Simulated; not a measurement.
Molecular dynamics of Li$_{3}$Sc$_{4}$Si$_{4}$O$_{16}$, charge -1

Input:

```yaml
accuracy: low
crystal:
  lattice:
    - [10.3072, 0.0, 0.0]
    - [0.0, 5.9006, 0.0]
    - [0.0, 0.0, 4.7611]
  atoms:
    - { symbol: Li, position: [0.0, 0.5, 0.0] }
    - { symbol: Li, position: [0.5, 0.0, 0.5] }
    - { symbol: Li, position: [0.5, 0.5, 0.5] }
    - { symbol: Sc, position: [0.2736, 0.75, 0.0124] }
    - { symbol: Sc, position: [0.7264, 0.25, 0.9876] }
    - { symbol: Sc, position: [0.2264, 0.25, 0.5124] }
    - { symbol: Sc, position: [0.7736, 0.75, 0.4876] }
    - { symbol: Si, position: [0.08854, 0.75, 0.57191] }
    - { symbol: Si, position: [0.91146, 0.25, 0.42809] }
    - { symbol: Si, position: [0.41146, 0.25, 0.07191] }
    - { symbol: Si, position: [0.58854, 0.75, 0.92809] }
    - { symbol: O, position: [0.09774, 0.75, 0.23796] }
    - { symbol: O, position: [0.90226, 0.25, 0.76204] }
    - { symbol: O, position: [0.40226, 0.25, 0.73796] }
    - { symbol: O, position: [0.59774, 0.75, 0.26204] }
    - { symbol: O, position: [0.44504, 0.75, 0.79395] }
    - { symbol: O, position: [0.55496, 0.25, 0.20605] }
    - { symbol: O, position: [0.05496, 0.25, 0.29395] }
    - { symbol: O, position: [0.94504, 0.75, 0.70605] }
    - { symbol: O, position: [0.16704, 0.96179, 0.72411] }
    - { symbol: O, position: [0.83296, 0.46179, 0.27589] }
    - { symbol: O, position: [0.33296, 0.03821, 0.22411] }
    - { symbol: O, position: [0.66704, 0.53821, 0.77589] }
    - { symbol: O, position: [0.83296, 0.03821, 0.27589] }
    - { symbol: O, position: [0.16704, 0.53821, 0.72411] }
    - { symbol: O, position: [0.66704, 0.96179, 0.77589] }
    - { symbol: O, position: [0.33296, 0.46179, 0.22411] }
total_charge: -1
basis:
  ecutwfc: 420.0
kpoints:
  mp_grid: { grid: [1, 2, 2] }
hamiltonian:
  xc: pbesol
scf:
  occupations: { method: fermi_dirac, width: 0.05 }
  lower_state_search: "off"
md:
  timestep: 1.5
  n_steps: 90
  ensemble: nvt_nose_hoover
  temperature: 500.0
  initial_velocities: maxwell_boltzmann
  seed: 694488
  nose_hoover: { tau: 50.0, chain_length: 3 }
```

Launched with:

```bash
$ dft run input.yaml --threads 1 --pin off --max-ram 3072MiB --backend cpu --events-out ev --progress --plain --runs-dir out
```

It starts from an unrelaxed structure (largest force component 1.74 eV/Å).

Output, in part (step lines):

```
md step     0: t =     0.00 fs  T =   500.0 K  F+E_penalty+E_count = -20546.63282548 eV  E_kin = 1.680380 eV  conserved = -20544.95244549 eV  (10 SCF iters)
md step     1: t =     1.50 fs  T =   504.9 K  F+E_penalty+E_count = -20546.64900005 eV  E_kin = 1.696921 eV  conserved = -20544.95207526 eV  (8 SCF iters)
md step     2: t =     3.00 fs  T =   496.9 K  F+E_penalty+E_count = -20546.62129854 eV  E_kin = 1.670002 eV  conserved = -20544.95126885 eV  (8 SCF iters)
md step     3: t =     4.50 fs  T =   479.5 K  F+E_penalty+E_count = -20546.56165053 eV  E_kin = 1.611351 eV  conserved = -20544.95027328 eV  (8 SCF iters)
md step     4: t =     6.00 fs  T =   457.0 K  F+E_penalty+E_count = -20546.48513566 eV  E_kin = 1.535879 eV  conserved = -20544.94935193 eV  (8 SCF iters)
md step     5: t =     7.50 fs  T =   433.7 K  F+E_penalty+E_count = -20546.40582859 eV  E_kin = 1.457543 eV  conserved = -20544.94872739 eV  (4 SCF iters)
md step     6: t =     9.00 fs  T =   412.4 K  F+E_penalty+E_count = -20546.33333036 eV  E_kin = 1.385932 eV  conserved = -20544.94850970 eV  (4 SCF iters)
md step     7: t =    10.50 fs  T =   394.1 K  F+E_penalty+E_count = -20546.27104810 eV  E_kin = 1.324572 eV  conserved = -20544.94865578 eV  (4 SCF iters)
[... lines left out ...]
md step    90: t =   135.00 fs  T =   470.6 K  F+E_penalty+E_count = -20545.47425736 eV  E_kin = 1.581412 eV  conserved = -20544.94515167 eV  (8 SCF iters)
```

The steps, from the saved trajectory:

```
time (fs)  T (K)  potential energy less start (eV)  conserved less start (meV/atom)
      0.0    500                             0.000                             0.00
      4.5    479                             0.071                             0.08
      9.0    412                             0.299                             0.15
     13.5    364                             0.467                             0.12
     18.0    314                             0.642                             0.12
     22.5    269                             0.810                             0.15
     27.0    252                             0.887                             0.14
     31.5    272                             0.848                             0.15
     36.0    329                             0.691                             0.04
     40.5    336                             0.722                             0.11
     45.0    317                             0.840                             0.15
     49.5    308                             0.927                             0.14
     54.0    292                             1.034                             0.20
     58.5    319                             0.992                             0.23
     63.0    410                             0.740                             0.14
     67.5    467                             0.601                             0.06
     72.0    423                             0.797                             0.18
     76.5    380                             0.977                             0.23
     81.0    398                             0.946                             0.19
     85.5    423                             0.893                             0.12
     90.0    379                             1.074                             0.20
     94.5    332                             1.265                             0.30
     99.0    375                             1.152                             0.26
    103.5    472                             0.863                             0.16
    108.0    512                             0.771                             0.11
    112.5    459                             0.997                             0.25
    117.0    446                             1.081                             0.28
    121.5    490                             0.968                             0.12
    126.0    457                             1.126                             0.23
    130.5    417                             1.301                             0.34
    135.0    471                             1.159                             0.27
```

The run went to its last step. The conserved energy stayed within 0.34 meV per atom of its start (net change 0.27 meV per atom), so the integration is sound. The mean temperature of the second half is 14 % below the set value. A run of 0.14 ps of so small a system gives no equilibrium averages. Limits of this set-up: coarse k mesh, low accuracy level, charged cell in a uniform background, uncorrected.

Mean squared displacements from the first frame to the last, about the centre of mass: Li 0.02 Å², Sc 0.01 Å², Si 0.01 Å², O 0.02 Å².

Last frame:

```xyz
27
Lattice="10.3072 0.0000 0.0000 0.0000 5.9006 0.0000 0.0000 0.0000 4.7611" Properties=species:S:1:pos:R:3
Li -0.149 2.871 -0.129
Li 5.095 0.086 2.452
Li 5.175 2.973 2.382
Sc 2.674 4.393 0.068
Sc 7.599 1.431 4.730
Sc 2.367 1.476 2.515
Sc 8.005 4.348 2.261
Si 0.861 4.596 2.758
Si 9.367 1.474 2.018
Si 4.264 1.450 0.376
Si 6.092 4.514 4.335
O 1.048 4.580 1.183
O 9.162 1.517 3.611
O 4.129 1.352 3.538
O 6.216 4.510 1.155
O 4.597 4.405 3.756
O 5.803 1.534 1.109
O 0.637 1.386 1.487
O 9.653 4.508 3.339
O 1.856 5.696 3.461
O 8.532 2.691 1.254
O 3.529 0.161 1.147
O 6.786 3.088 3.627
O 8.459 0.132 1.348
O 1.736 3.244 3.393
O 6.897 5.714 3.566
O 3.469 2.696 1.050
```

Run time: 9 min on 1 thread of Arm Neoverse V1, on a shared host, peak memory 0.64 GiB.
